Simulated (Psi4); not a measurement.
**AlF3 (SMILES F[Al](F)F): BHLYP/6-311+G(d,p)**

What is the vertical singlet–triplet gap of AlF3 at BHLYP/6-311+G**? 

The calculation is run with Psi4 1.11.

## Step 1: The system as given

AlF3: 4 atoms, total charge 0, spin state singlet. SMILES: `F[Al](F)F`. The coordinates come from a PBE0-D4/def2-TZVP relaxation.

Bond lengths: F1–Al2 1.629 Å, Al2–F3 1.629 Å, Al2–F4 1.629 Å. Angles: F1–Al2–F3 120.0°, F1–Al2–F4 120.0°, F3–Al2–F4 120.0°.

## Step 2: Energy and forces at BHLYP/6-311+G(d,p)

Contents of job.inp:

```
memory 2.2 GB

molecule system {
  0 1
  F
  Al 1 1.628959
  F 2 1.62896 1 120.00107
  F 2 1.628957 1 119.99909 3 179.99852
  symmetry c1
  no_reorient
  no_com
}

set globals {
  basis 6-311+G**
  puream true
  e_convergence 1e-09
  d_convergence 1e-08
  scf_type pk
  dft_radial_points 99
  dft_spherical_points 590
}

result, w = gradient('bhhlyp', return_wfn=True)
oeprop(w, 'WIBERG_LOWDIN_INDICES', 'MULLIKEN_CHARGES', 'MAYER_INDICES', title='BHHLYP')
```

Started as:

```
$ psi4 -n 1 job.inp job.out
```

job.out:

```text
[...]
  Running in c1 symmetry.
[...]
  Nuclear repulsion =  159.600555430135813
[...]
  Multiplicity = 1
[...]
  Nalpha       = 20
  Nbeta        = 20
[...]
    Number of basis functions: 96
[...]
   @RKS iter   1:  -541.98275029577690   -8.97688e-01   8.32477e-03 ADIIS/DIIS
[...]
   @RKS iter  10:  -542.17447666059479   -5.68434e-13   1.85352e-09 DIIS
[...]
    Orbital Energies [Eh]
    ---------------------
    Doubly Occupied:
       1A    -57.055555     2A    -25.303261     3A    -25.303260
       4A    -25.303254     5A     -4.513767     6A     -2.981377
       7A     -2.978189     8A     -2.978189     9A     -1.352956
      10A     -1.340489    11A     -1.340488    12A     -0.615533
      13A     -0.573265    14A     -0.573264    15A     -0.550402
      16A     -0.539956    17A     -0.539956    18A     -0.530998
      19A     -0.530997    20A     -0.513129
[...]
  @RKS Final Energy:  -542.17447666059479
   => Energetics <=
    Nuclear Repulsion Energy =            159.6005554301358131
    One-Electron Energy =               -1074.0895841549356646
    Two-Electron Energy =                 398.2435147169101128
    DFT Exchange-Correlation Energy =     -25.9289626527050387
    Empirical Dispersion Energy =           0.0000000000000000
    VV10 Nonlocal Energy =                  0.0000000000000000
    Total Energy =                       -542.1744766605947916
[...]
 Multipole Moments:
 ------------------------------------------------------------------------------------
     Multipole            Electronic (a.u.)      Nuclear  (a.u.)        Total (a.u.)
 ------------------------------------------------------------------------------------
 L = 1.  Multiply by 2.5417464519 to convert [e a0] to [Debye]
 Dipole X            :         -0.0000380           -0.0000034           -0.0000414
 Dipole Y            :         -0.0000265           -0.0000024           -0.0000289
 Dipole Z            :         -0.0000033           -0.0000003           -0.0000036
 Magnitude           :                                                    0.0000506
[...]
  -Total Gradient:
     Atom            X                  Y                   Z
    ------   -----------------  -----------------  -----------------
       1        0.000000489000    -0.000029487903     0.006882183025
       2       -0.000001307067     0.000000882877     0.000000346301
       3        0.000000485020     0.005983769169    -0.003439199912
       4        0.000000339913    -0.005933996761    -0.003441953514
[...]
  Mulliken Charges: (a.u.)
   Center  Symbol    Alpha    Beta     Spin     Total
       1     F     4.65441  4.65441  0.00000 -0.30882
       2    AL     6.03677  6.03677  0.00000  0.92645
       3     F     4.65441  4.65441  0.00000 -0.30882
       4     F     4.65441  4.65441  0.00000 -0.30882
   Total alpha = 20.00000, Total beta = 20.00000, Total charge = -0.00000
  Mayer Bond Indices:
[...]
```

It took 23 s on 1 thread of Intel Xeon at 2.50GHz (Skylake/Cascade Lake), shared host; peak memory 0.82 GiB.

## Step 3: The triplet

Contents of calc.in:

```
memory 2.2 GB

molecule {
  0 3
  F      0.859410    -0.722590     1.180170
  Al     0.000000    -0.000010     0.000000
  F     -1.440740    -0.612530    -0.450110
  F      0.581330     1.335130    -0.730040
  symmetry c1
  no_reorient
  no_com
}

set {
  basis 6-311+G**
  reference uks
  puream true
  e_convergence 1e-09
  d_convergence 1e-08
  scf_type pk
  dft_radial_points 99
  dft_spherical_points 590
  maxiter 100
}

E, wfn = gradient('bhhlyp', return_wfn=True)
oeprop(wfn, 'DIPOLE', 'MULLIKEN_CHARGES', 'MAYER_INDICES', title='BHHLYP')
```

Started as:

```
$ psi4 calc.in calc.out -n 1
```

calc.out (excerpt; [...] marks lines left out):

```text
[...]
  Running in c1 symmetry.
[...]
  Nuclear repulsion =  159.600526153884999
[...]
  Multiplicity = 3
[...]
  Nalpha       = 21
  Nbeta        = 19
[...]
    Number of basis functions: 96
[...]
   @UKS iter   1:  -541.76043986564912   -6.75360e-01   5.38465e-03 DIIS/ADIIS
[...]
   @UKS iter  13:  -541.84335486144300   -7.95808e-13   5.06549e-09 DIIS
[...]
   @S^2 Observed:                2.021034454E+00
[...]
  @UKS Final Energy:  -541.84335486144300
   => Energetics <=
    Nuclear Repulsion Energy =            159.6005261538849993
    One-Electron Energy =               -1072.1298243432588606
    Two-Electron Energy =                 396.5153036546084877
    DFT Exchange-Correlation Energy =     -25.8293603266775733
    Empirical Dispersion Energy =           0.0000000000000000
    VV10 Nonlocal Energy =                  0.0000000000000000
    Total Energy =                       -541.8433548614430038
[...]
  -Total Gradient:
     Atom            X                  Y                   Z
    ------   -----------------  -----------------  -----------------
       1       -0.031608913157     0.026534202782    -0.043373801490
       2        0.000002066948     0.000009884247     0.000003164109
       3        0.052968827832     0.022527803352     0.016538465183
       4       -0.021348080779    -0.049056990316     0.026828991725
[...]
 Multipole Moments:
 ------------------------------------------------------------------------------------
     Multipole            Electronic (a.u.)      Nuclear  (a.u.)        Total (a.u.)
 ------------------------------------------------------------------------------------
 L = 1.  Multiply by 2.5417464519 to convert [e a0] to [Debye]
 Dipole X            :          0.0000005            0.0000000            0.0000005
 Dipole Y            :          0.0001644           -0.0000756            0.0000888
 Dipole Z            :         -0.0002913            0.0003402            0.0000489
 Magnitude           :                                                    0.0001013
[...]
  Mulliken Charges: (a.u.)
   Center  Symbol    Alpha    Beta     Spin     Total
       1     F     4.55567  4.34697  0.20870  0.09736
       2    AL     7.33299  5.95909  1.37390 -0.29208
       3     F     4.55567  4.34699  0.20868  0.09735
[...]
```

Run time: 39 s. Hardware: 1 thread of Intel Xeon at 2.50GHz (Skylake/Cascade Lake), shared host; peak memory 0.82 GiB.

## Step 4: Summary of results

At BHLYP/6-311+G**:

| quantity | value |
| --- | --- |
| singlet: total energy | -542.17448 Eh |
| singlet: dipole moment | 0.00 D |
| singlet: HOMO energy | -13.96 eV |
| singlet: LUMO energy | -1.19 eV |
| singlet: HOMO–LUMO gap | 12.77 eV |
| singlet: largest force on an atom | 0.355 eV/Å |
| triplet: total energy | -541.84335 Eh |
| triplet: dipole moment | 0.00 D |
| triplet: HOMO energy (highest over α and β) | -4.86 eV |
| triplet: ⟨S²⟩ | 2.021 |
| triplet: largest force on an atom | 3.080 eV/Å |
| vertical energy of the triplet above the singlet | 9.010 eV |

In words: At this shape the triplet lies 9.01 eV (208 kcal/mol) above the singlet. The largest force (singlet) is 0.35 eV/Å: the shape isn't a stationary point for this species at this level. Mulliken charges (singlet) run from -0.31 on F1 to +0.93 on Al2; in a basis this large or diffuse they mean little.
